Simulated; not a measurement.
# C2H7NOSi (SMILES N[Si]1(O)CC1): HF/def2-SVP

Aim: the vertical ionisation energy of C2H7NOSi at HF/def2-SVP, from 2 runs. 

The results are computed with an electronic-structure code.

72 further runs of the same task are left out: 72 set aside as unsound or not needed. Runs told in other sessions of the task aren't counted.

## Step 1: Starting point

C2H7NOSi has 12 atoms, charge 0, and is taken as a singlet. SMILES: `N[Si]1(O)CC1`. Geometry: relaxed at PBE0-D4/def2-TZVP. This is one conformer, not always the lowest.

Bond lengths: N1–Si2 1.705 Å, Si2–O3 1.639 Å, Si2–C4 1.816 Å, Si2–C5 1.818 Å, C4–C5 1.595 Å, N1–H6 1.007 Å, N1–H7 1.006 Å, O3–H8 0.959 Å, C4–H9 1.086 Å, C4–H10 1.086 Å, C5–H11 1.087 Å, C5–H12 1.086 Å. Some angles: N1–Si2–O3 110.6°, N1–Si2–C4 126.8°, N1–Si2–C5 119.0°, O3–Si2–C4 115.3°, O3–Si2–C5 122.1°, C4–Si2–C5 52.1°, Si2–C4–C5 64.0°, Si2–C5–C4 63.9°, Si2–N1–H6 121.3°, Si2–N1–H7 119.6°.

## Step 2: A single-point energy at HF/def2-SVP

File job.yaml:

```yaml
crystal:
  periodic: [false, false, false]
  atoms:
    - {symbol: "N", position_ang: [-1.526600, -0.226600, 1.088800]}
    - {symbol: Si, position_ang: [0.054700, -0.215700, 0.451700]}
    - {symbol: O, position_ang: [1.088500, -0.992400, 1.459500]}
    - {symbol: C, position_ang: [0.802600, 1.075400, -0.583000]}
    - {symbol: C, position_ang: [0.278500, -0.220100, -1.352700]}
    - {symbol: H, position_ang: [-1.738500, 0.210300, 1.971300]}
    - {symbol: H, position_ang: [-2.314600, -0.202800, 0.463100]}
    - {symbol: H, position_ang: [0.770000, -1.825800, 1.812300]}
    - {symbol: H, position_ang: [0.262900, 1.988900, -0.815300]}
    - {symbol: H, position_ang: [1.878900, 1.218600, -0.612900]}
    - {symbol: H, position_ang: [-0.543500, -0.047500, -2.042300]}
    - {symbol: H, position_ang: [1.064100, -0.817500, -1.806500]}
basis:
  gaussian:
    orbitals: def2-SVP
accuracy: high
output: {orbitals: {seedname: orbitals}}
hamiltonian:
  xc: hf
```

Command:

```bash
$ dft run job.yaml --threads 1 --pin off --max-ram 2610MiB --events-out events.jsonl --progress --plain --runs-dir runs
```

Log:

```text
Warning: RAYON_NUM_THREADS=1 ignored (pool sized by the plan → 1); use --threads N
Functional definition: HF
  name "HF"
  exchange = exact_x
  correlation = 0
2571 factors; integrals over basis functions are off by at most 5.9e-9 eV
mean field evaluation 1: about -13542.4800 eV, gradient 4.4e1 eV
mean field evaluation 2: about -13542.4900 eV, gradient 4.4e1 eV
mean field evaluation 4: about -13546.7502 eV, gradient 3.5e0 eV
mean field evaluation 8: about -13546.7885 eV, gradient 1.5e-4 eV
mean field -13546.78853616 eV, -497.8352963608 hartree, gradient 1.3e-8 eV, S^2 0.000000; 0 other end points of the search recorded, 0 dependent functions left out
reference -13546.78853616 eV, -497.8352963608 hartree; 24, 24 occupied and 85, 85 virtual orbitals, 2571 factors
Total energy: -13546.78853616 eV, -497.8352963608 hartree
```

Run time: 6.3 s. Hardware: 1 thread of Arm Neoverse V1, shared host; peak memory 0.36 GiB.

## Step 3: The doublet cation

File in.yaml:

```yaml
crystal:
  periodic: [false, false, false]
  atoms:
    - {symbol: N, position_ang: [-1.526600, -0.226600, 1.088800]}
    - {symbol: Si, position_ang: [0.054700, -0.215700, 0.451700]}
    - {symbol: O, position_ang: [1.088500, -0.992400, 1.459500]}
    - {symbol: C, position_ang: [0.802600, 1.075400, -0.583000]}
    - {symbol: C, position_ang: [0.278500, -0.220100, -1.352700]}
    - {symbol: H, position_ang: [-1.738500, 0.210300, 1.971300]}
    - {symbol: H, position_ang: [-2.314600, -0.202800, 0.463100]}
    - {symbol: H, position_ang: [0.770000, -1.825800, 1.812300]}
    - {symbol: H, position_ang: [0.262900, 1.988900, -0.815300]}
    - {symbol: H, position_ang: [1.878900, 1.218600, -0.612900]}
    - {symbol: H, position_ang: [-0.543500, -0.047500, -2.042300]}
    - {symbol: H, position_ang: [1.064100, -0.817500, -1.806500]}
basis:
  gaussian: {orbitals: def2-SVP}
total_charge: 1
magnetization: {spin_polarized: true, initial_magnetization: 1}
hamiltonian: {xc: hf}
accuracy: high
output: {orbitals: {seedname: orbitals}}
```

Command:

```bash
$ dft run in.yaml --threads 1 --pin off --max-ram 2610MiB --events-out events.jsonl --progress --plain --runs-dir runs
```

Log:

```text
Warning: RAYON_NUM_THREADS=1 ignored (pool sized by the plan → 1); use --threads N
Functional definition: HF
  name "HF"
  exchange = exact_x
  correlation = 0
2570 factors; integrals over basis functions are off by at most 5.9e-9 eV
mean field evaluation 1: about -13532.3742 eV, gradient 3.9e1 eV
mean field evaluation 2: about -13532.3838 eV, gradient 3.9e1 eV
mean field evaluation 4: about -13538.6587 eV, gradient 3.0e0 eV
mean field evaluation 8: about -13538.7284 eV, gradient 2.0e-1 eV
mean field evaluation 16: about -13538.7347 eV, gradient 4.8e-8 eV
mean field evaluation 32: about -13538.1559 eV, gradient 1.6e0 eV
mean field evaluation 64: about -13536.8351 eV, gradient 2.9e0 eV
mean field evaluation 96: about -13538.7347 eV, gradient 3.0e-3 eV
mean field -13538.73473300 eV, -497.5393245537 hartree, gradient 4.8e-8 eV, S^2 0.761852; 1 other end points of the search recorded, 0 dependent functions left out
reference -13538.73473300 eV, -497.5393245537 hartree; 24, 23 occupied and 85, 86 virtual orbitals, 2570 factors
Total energy: -13538.73473300 eV, -497.5393245537 hartree
```

Run time: 20 s. Hardware: 1 thread of Arm Neoverse V1, shared host; peak memory 0.46 GiB.

## Step 4: Results

Level: HF/def2-SVP.

```
                                          quantity          value
                    singlet C2H7NOSi: total energy  -497.83530 Eh
                     singlet C2H7NOSi: HOMO energy       -9.31 eV
                     singlet C2H7NOSi: LUMO energy        4.25 eV
                   singlet C2H7NOSi: HOMO–LUMO gap       13.56 eV
                      doublet cation: total energy  -497.53932 Eh
doublet cation: HOMO energy (highest over α and β)      -16.44 eV
 doublet cation: LUMO energy (lowest over α and β)       -6.86 eV
                              doublet cation: ⟨S²⟩          0.762
vertical ionisation energy (to the doublet cation)       8.054 eV
```

**Reading.** Removing an electron at fixed nuclei costs 8.05 eV (186 kcal/mol). The negative HOMO energy of the first species, 9.31 eV, lies 1.26 eV above that difference.
